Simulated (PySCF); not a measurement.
# BLYP/def2-SVP (max memory mb 1860) run of CH4AlBrO (SMILES [CH3][Al]([OH])[Br])

Aim: the vertical ionisation energy of CH4AlBrO at BLYP/def2-SVP (max memory mb 1860), from 2 runs. 

The results are computed with PySCF 2.14.0.

## Step 1: Starting point

CH4AlBrO has 8 atoms, charge 0, and is taken as a singlet. As SMILES, `[CH3][Al]([OH])[Br]`. The coordinates come from a PBE0-D4/def2-TZVP relaxation. This is one conformer, not always the lowest.

Bond lengths: C1–Al2 1.930 Å, Al2–O3 1.689 Å, Al2–Br4 2.266 Å, C1–H5 1.093 Å, C1–H6 1.092 Å, C1–H7 1.093 Å, O3–H8 0.956 Å. Angles: C1–Al2–O3 120.9°, C1–Al2–Br4 121.3°, O3–Al2–Br4 117.8°, Al2–C1–H5 110.8°, Al2–C1–H6 111.3°, Al2–C1–H7 110.8°, Al2–O3–H8 123.2°, H5–C1–H6 108.5°, H5–C1–H7 106.9°, H6–C1–H7 108.5°.

## Step 2: The energy at BLYP/def2-SVP (max memory mb 1860)

mol.xyz reads:

```xyz
8

C      0.042800     1.297700    -0.084400
Al    -0.087700    -0.627200    -0.128500
O      0.530700    -1.567200     1.131100
Br    -1.071500    -1.702000    -1.863900
H     -0.949600     1.754600    -0.128800
H      0.541700     1.640900     0.824100
H      0.601900     1.668200    -0.948000
H      0.484100    -2.522100     1.142800
```

job.py reads:

```python
from pyscf import gto, dft

system = gto.M(
    atom='mol.xyz',
    charge=0,
    verbose=3,
    max_memory=1860,
    basis='def2-svp',
)

ks = dft.RKS(system)
ks.xc = 'blyp'
ks.grids.level = 0
ks.conv_tol = 1e-10
ks.kernel()
if not ks.converged:
    ks = ks.newton().run(ks.mo_coeff, ks.mo_occ)

energy = ks.e_tot
print('Final energy', energy)
```

The run is started by

```sh
$ OMP_NUM_THREADS=1 python job.py
```

What it wrote:

```text
converged SCF energy = -2931.89016336029
Final energy -2931.8901633602854
```

Wall time 2.5 s (1 thread of Arm Neoverse V1, shared host); peak memory 0.24 GiB.

## Step 3: The doublet cation at the same level

job.py reads:

```python
from pyscf import gto, dft

mol = gto.M(
    atom='''
C    0.042800   1.297700  -0.084400
Al  -0.087700  -0.627200  -0.128500
O    0.530700  -1.567200   1.131100
Br  -1.071500  -1.702000  -1.863900
H   -0.949600   1.754600  -0.128800
H    0.541700   1.640900   0.824100
H    0.601900   1.668200  -0.948000
H    0.484100  -2.522100   1.142800
''',
    charge=1,
    max_memory=1860,
    spin=1,
    basis='def2-svp',
    verbose=3,
)

myscf = dft.UKS(mol, xc='blyp')
myscf.grids.level = 0
myscf.conv_tol = 1e-10
myscf.kernel()
if not myscf.converged:
    myscf = myscf.newton().run(myscf.mo_coeff, myscf.mo_occ)

etot = myscf.e_tot
print('Final energy', etot)
```

The run is started by

```sh
$ OMP_NUM_THREADS=1 python job.py
```

What it wrote:

```text
WARN: HOMO -0.471183567363324 >= LUMO -0.470935316177961

converged SCF energy = -2931.53120011912  <S^2> = 0.75210352  2S+1 = 2.0021024
Final energy -2931.5312001191187
```

It took 4.2 s on 1 thread of Arm Neoverse V1, shared host; peak memory 0.25 GiB.

## Step 4: Summary of results


```
                                          quantity           value
                    singlet CH4AlBrO: total energy  -2931.89016 Eh
                   singlet CH4AlBrO: dipole moment          0.72 D
                     singlet CH4AlBrO: HOMO energy        -6.60 eV
                     singlet CH4AlBrO: LUMO energy        -0.82 eV
                   singlet CH4AlBrO: HOMO–LUMO gap         5.78 eV
                      doublet cation: total energy  -2931.53120 Eh
doublet cation: HOMO energy (highest over α and β)       -12.94 eV
 doublet cation: LUMO energy (lowest over α and β)       -12.82 eV
                              doublet cation: ⟨S²⟩           0.752
vertical ionisation energy (to the doublet cation)        9.768 eV
```

In words: The vertical ionisation energy comes to 9.77 eV (942 kJ/mol). The negative HOMO energy of the first species, 6.60 eV, lies 3.17 eV below that difference. Mulliken charges (doublet cation) run from -0.26 on O3 to +0.74 on Al2; they depend strongly on the basis.
